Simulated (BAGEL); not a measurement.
# C2H9NSi (SMILES CN(C)[SiH3]), step by step

Wanted: the energy (HF/def2-SV(P)), then a single-point energy (NEVPT2(2,2)/def2-SV(P)), then a single-point energy (CASPT2(2,2)/def2-SV(P)) of C2H9NSi. 

The results are computed with BAGEL 1.2.2.

1 further run of the same task is left out (set aside as unsound or not needed).

## 1. The structure to begin with

C2H9NSi has 13 atoms, charge 0, and is taken as a singlet. SMILES: `CN(C)[SiH3]`. The N2–C3 distance was set to 2.307 Å, away from the relaxed value. At this shape a bond of the SMILES string is far longer than usual.

Bond lengths: C1–N2 1.442 Å, N2–Si4 1.717 Å, C1–H5 1.101 Å, C1–H6 1.097 Å, C1–H7 1.092 Å, C3–H8 1.097 Å, C3–H9 1.101 Å, C3–H10 1.092 Å, Si4–H11 1.497 Å, Si4–H12 1.487 Å, Si4–H13 1.487 Å. Some angles: C1–N2–Si4 120.9°, N2–C1–H5 112.8°, N2–C1–H6 110.4°, N2–C1–H7 110.5°, N2–Si4–H11 115.3°, N2–Si4–H12 107.9°, N2–Si4–H13 107.9°, H5–C1–H6 107.4°, H5–C1–H7 107.9°, H6–C1–H7 107.7°. A long bond or contact: N2–C3 2.307 Å.

## 2. A single-point energy at HF/def2-SV(P) (density fitting with svp-jkfit) (run 1)

input.json reads:

```json
{ "bagel" : [

{
  "title" : "molecule",
  "basis" : "def2-sv_p_.json",
  "df_basis" : "svp-jkfit",
  "angstrom" : "true",
  "geometry" : [
    { "atom" : "C", "xyz" : [      -1.646326,       0.766272,      -0.763472 ] },
    { "atom" : "N", "xyz" : [      -0.857226,      -0.183828,      -0.019172 ] },
    { "atom" : "C", "xyz" : [       1.257300,       0.576800,       0.503700 ] },
    { "atom" : "Si", "xyz" : [      -1.197326,      -1.865628,      -0.094172 ] },
    { "atom" : "H", "xyz" : [      -1.209026,       1.007272,      -1.744572 ] },
    { "atom" : "H", "xyz" : [      -1.740426,       1.706272,      -0.205472 ] },
    { "atom" : "H", "xyz" : [      -2.653626,       0.378472,      -0.931472 ] },
    { "atom" : "H", "xyz" : [       1.197400,       1.509100,       1.079000 ] },
    { "atom" : "H", "xyz" : [       1.870100,       0.778300,      -0.388400 ] },
    { "atom" : "H", "xyz" : [       1.787100,      -0.156700,       1.115700 ] },
    { "atom" : "H", "xyz" : [      -0.724226,      -2.560528,      -1.333172 ] },
    { "atom" : "H", "xyz" : [      -2.672626,      -2.037528,      -0.029072 ] },
    { "atom" : "H", "xyz" : [      -0.527326,      -2.519928,       1.060628 ] }
  ]
},

{ "title" : "hf" },

{ "title" : "print", "file" : "orbitals.molden", "orbitals" : "true" }

]}
```

The basis set def2-SV(P) is read from a file made from the Basis Set Exchange's data (not shown).

Launch:

```
BAGEL_NUM_THREADS=1 BAGEL input.json > input.out
```

The log of the run:

```text
* using 1 threads per process

  ===============================================================
  ===============================================================

  *** Geometry ***

  { "atom" : "C", "xyz" : [     -3.111105,      1.448044,     -1.442753 ] },
  { "atom" : "N", "xyz" : [     -1.619922,     -0.347385,     -0.036230 ] },
  { "atom" : "C", "xyz" : [      2.375953,      1.089994,      0.951855 ] },
  { "atom" : "Si", "xyz" : [     -2.262618,     -3.525526,     -0.177959 ] },
  { "atom" : "H", "xyz" : [     -2.284728,      1.903468,     -3.296763 ] },
  { "atom" : "H", "xyz" : [     -3.288928,      3.224387,     -0.388286 ] },
  { "atom" : "H", "xyz" : [     -5.014626,      0.715208,     -1.760227 ] },
  { "atom" : "H", "xyz" : [      2.262758,      2.851786,      2.039014 ] },
  { "atom" : "H", "xyz" : [      3.533977,      1.470774,     -0.733970 ] },
  { "atom" : "H", "xyz" : [      3.377130,     -0.296120,      2.108367 ] },
  { "atom" : "H", "xyz" : [     -1.368589,     -4.838697,     -2.519330 ] },
  { "atom" : "H", "xyz" : [     -5.050531,     -3.850370,     -0.054938 ] },
  { "atom" : "H", "xyz" : [     -0.996502,     -4.761974,      2.004296 ] },

  Number of auxiliary basis functions:      517

  Since a DF basis is specified, we compute 2- and 3-index integrals:
    o Being stored without compression. Storage requirement is 0.025 GB

  Number of basis functions:       78
  Number of electrons      :       42

    * METHOD: MOLECULE                             0.29

  *** RHF ***

  === Nuclear Repulsion ===
   164.4704352814

      * DIIS with orbital gradients will be used.

  === RHF iteration (def2-sv_p_.json) ===
      0       -423.83655804          0.01570039           0.08
      1       -423.94287963          0.01011262           0.08
      2       -423.98842558          0.00273668           0.08
      3       -423.99241816          0.00082694           0.08
      4       -423.99286391          0.00014828           0.08
      5       -423.99289904          0.00005827           0.08
      6       -423.99290912          0.00003183           0.08
      7       -423.99291333          0.00001525           0.08
      8       -423.99291432          0.00000651           0.08
      9       -423.99291445          0.00000249           0.08
     10       -423.99291447          0.00000127           0.08
     11       -423.99291447          0.00000053           0.08
     12       -423.99291447          0.00000015           0.08
     13       -423.99291447          0.00000008           0.08
     14       -423.99291447          0.00000004           0.08
     15       -423.99291447          0.00000002           0.08
     16       -423.99291447          0.00000001           0.08
     17       -423.99291447          0.00000001           0.08
    * SCF iteration converged.

    * Permanent dipole moment:
           (   -0.810090,    -0.713790,    -0.036490) a.u.

    * METHOD: HF                                   1.66

    * METHOD: PRINT                                0.01

  ===============================================================
```

It took 2.1 s on 1 thread of Arm Neoverse V1, shared host; peak memory 0.15 GiB.

## 3. A single-point energy at NEVPT2(2,2)/def2-SV(P) (density fitting with svp-jkfit) (run 2)

job.json reads:

```json
{ "bagel" : [

{
  "title" : "molecule",
  "basis" : "def2-sv_p_.json",
  "df_basis" : "svp-jkfit",
  "angstrom" : true,
  "geometry" : [
    { "atom" : "C", "xyz" : [   -1.646326,    0.766272,   -0.763472 ] },
    { "atom" : "N", "xyz" : [   -0.857226,   -0.183828,   -0.019172 ] },
    { "atom" : "C", "xyz" : [    1.257300,    0.576800,    0.503700 ] },
    { "atom" : "Si", "xyz" : [   -1.197326,   -1.865628,   -0.094172 ] },
    { "atom" : "H", "xyz" : [   -1.209026,    1.007272,   -1.744572 ] },
    { "atom" : "H", "xyz" : [   -1.740426,    1.706272,   -0.205472 ] },
    { "atom" : "H", "xyz" : [   -2.653626,    0.378472,   -0.931472 ] },
    { "atom" : "H", "xyz" : [    1.197400,    1.509100,    1.079000 ] },
    { "atom" : "H", "xyz" : [    1.870100,    0.778300,   -0.388400 ] },
    { "atom" : "H", "xyz" : [    1.787100,   -0.156700,    1.115700 ] },
    { "atom" : "H", "xyz" : [   -0.724226,   -2.560528,   -1.333172 ] },
    { "atom" : "H", "xyz" : [   -2.672626,   -2.037528,   -0.029072 ] },
    { "atom" : "H", "xyz" : [   -0.527326,   -2.519928,    1.060628 ] }
  ]
},
{
  "title" : "hf"
},
{
  "title" : "nevpt2",
  "nstate" : 1,
  "nact" : 2,
  "nclosed" : 20,
  "active" : [20, 22],
  "maxiter" : 200,
  "natocc" : true,
  "ncore" : 8
},
{
  "title" : "print",
  "file" : "orbitals.molden",
  "orbitals" : true
}

]}
```

The basis set def2-SV(P) is read from a file made from the Basis Set Exchange's data (not shown).

Launch:

```
BAGEL_NUM_THREADS=1 BAGEL job.json > job.out
```

The log of the run:

```text
* using 1 threads per process

  ===============================================================
  ===============================================================

  *** Geometry ***

  { "atom" : "C", "xyz" : [     -3.111105,      1.448044,     -1.442753 ] },
  { "atom" : "N", "xyz" : [     -1.619922,     -0.347385,     -0.036230 ] },
  { "atom" : "C", "xyz" : [      2.375953,      1.089994,      0.951855 ] },
[... 9 lines of this table left out ...]
  { "atom" : "H", "xyz" : [     -0.996502,     -4.761974,      2.004296 ] },

  Number of auxiliary basis functions:      517

  Since a DF basis is specified, we compute 2- and 3-index integrals:
    o Being stored without compression. Storage requirement is 0.025 GB

[... 18 lines left out ...]
    * SCF iteration converged.
[... 1 line left out ...]
    * Permanent dipole moment:
[... 28 lines left out ...]
    * Second-order optimization converged. *

     guess   0:   closed 1.                   open ..

  === FCI iteration ===

      0  0      -423.98696406     9.06e-02      0.00
      1  0      -424.04777088     1.49e-02      0.00
      2  0 *    -424.04980201     3.15e-16      0.00

     * ci vector, state   0, <S^2> = 0.0000
       2.     0.9443427669
       .2    -0.3289631266

  === DF-NEVPT2 calculation ===

    * 3-index integral transformation done
    * assembly done

      NEVPT2 correlation energy:   -0.4608071940      0.17

          (+0)     -0.3595265432
          (+0)'    -0.0298690161
          (+1)     -0.0154045317
          (+1)'    -0.0000000000
          (+2)     -0.0007233266
          (-1)     -0.0533346574
          (-1)'     0.0000000000
          (-2)     -0.0019491190

      NEVPT2 total energy:       -424.5106092013

    * METHOD: NEVPT2                               6.89

    * METHOD: PRINT                                0.01

  ===============================================================
```

Wall time 9 s (1 thread of Arm Neoverse V1, shared host); peak memory 0.15 GiB.

## 4. A single-point energy at CASPT2(2,2)/def2-SV(P) (density fitting with svp-jkfit) (run 3)

input.json: that of step 2 with these lines changed.

```diff
@@ -6,3 +6,3 @@
   "df_basis" : "svp-jkfit",
-  "angstrom" : "true",
+  "angstrom" : true,
   "geometry" : [
@@ -26,3 +26,7 @@
 
-{ "title" : "print", "file" : "orbitals.molden", "orbitals" : "true" }
+{ "title" : "casscf", "nstate" : 1, "nact" : 2, "nclosed" : 20, "active" : [20, 22], "maxiter" : 200, "natocc" : true },
+
+{ "title" : "print", "file" : "orbitals.molden", "orbitals" : true },
+
+{ "title" : "smith", "method" : "caspt2", "ms" : true, "xms" : true, "sssr" : true, "shift" : 0.2, "shift_imag" : true, "ncore" : 8 }
```

The basis set def2-SV(P) is read from a file made from the Basis Set Exchange's data (not shown).

Launch:

```
BAGEL_NUM_THREADS=1 BAGEL input.json > input.out
```

The log of the run:

```text
* using 1 threads per process

  ===============================================================
  ===============================================================

  *** Geometry ***

  { "atom" : "C", "xyz" : [     -3.111105,      1.448044,     -1.442753 ] },
  { "atom" : "N", "xyz" : [     -1.619922,     -0.347385,     -0.036230 ] },
  { "atom" : "C", "xyz" : [      2.375953,      1.089994,      0.951855 ] },
[... 9 lines of this table left out ...]
  { "atom" : "H", "xyz" : [     -0.996502,     -4.761974,      2.004296 ] },

  Number of auxiliary basis functions:      517

  Since a DF basis is specified, we compute 2- and 3-index integrals:
    o Being stored without compression. Storage requirement is 0.025 GB

[... 18 lines left out ...]
    * SCF iteration converged.
[... 1 line left out ...]
    * Permanent dipole moment:
[... 27 lines left out ...]
    * Second-order optimization converged. *
[... 9 lines left out ...]
     * ci vector, state   0, <S^2> = 0.0000
[... 16 lines left out ...]
    * Zeroth order energy : state  0       -0.6440107798
[... 4 lines left out ...]
       #      aibj      arbs      arbi      airj      risj      airs      arst      rist         Etot      error   time
[... 2 lines left out ...]
       0  -0.35817  -0.00239  -0.05574  -0.01646  -0.00106  -0.02891  -0.00000  -0.00000   -0.4627261  0.0012373   0.09
       1  -0.35827  -0.00240  -0.05589  -0.01655  -0.00110  -0.02923  -0.00000  -0.00000   -0.4634415  0.0001511   0.08
       2  -0.35827  -0.00240  -0.05588  -0.01655  -0.00110  -0.02924  -0.00000  -0.00000   -0.4634544  0.0000245   0.08
       3  -0.35827  -0.00240  -0.05588  -0.01655  -0.00110  -0.02924  -0.00000  -0.00000   -0.4634547  0.0000043   0.08
       4  -0.35827  -0.00240  -0.05588  -0.01655  -0.00110  -0.02924   0.00000  -0.00000   -0.4634547  0.0000007   0.08

      ------------------------------------------------------------------------------------------------------------------

    * CASPT2 energy : state  0     -424.5161276165
        w/o shift correction       -424.5132567189
        reference weight              0.8555248908

    * METHOD: SMITH                                0.65

  ===============================================================
```

Wall time 9.3 s (1 thread of Arm Neoverse V1, shared host); peak memory 0.17 GiB.

## 5. Summary of results

| quantity | value |
| --- | --- |
| run 1, HF/def2-SV(P): total energy | -423.99291 Eh |
| run 1, HF/def2-SV(P): dipole moment | 2.75 D |
| run 1, HF/def2-SV(P): HOMO energy | -9.36 eV |
| run 1, HF/def2-SV(P): LUMO energy | 1.66 eV |
| run 1, HF/def2-SV(P): HOMO–LUMO gap | 11.02 eV |
| run 2, NEVPT2(2,2)/def2-SV(P): total energy | -424.51061 Eh |
| run 3, CASPT2(2,2)/def2-SV(P): total energy | -424.51613 Eh |
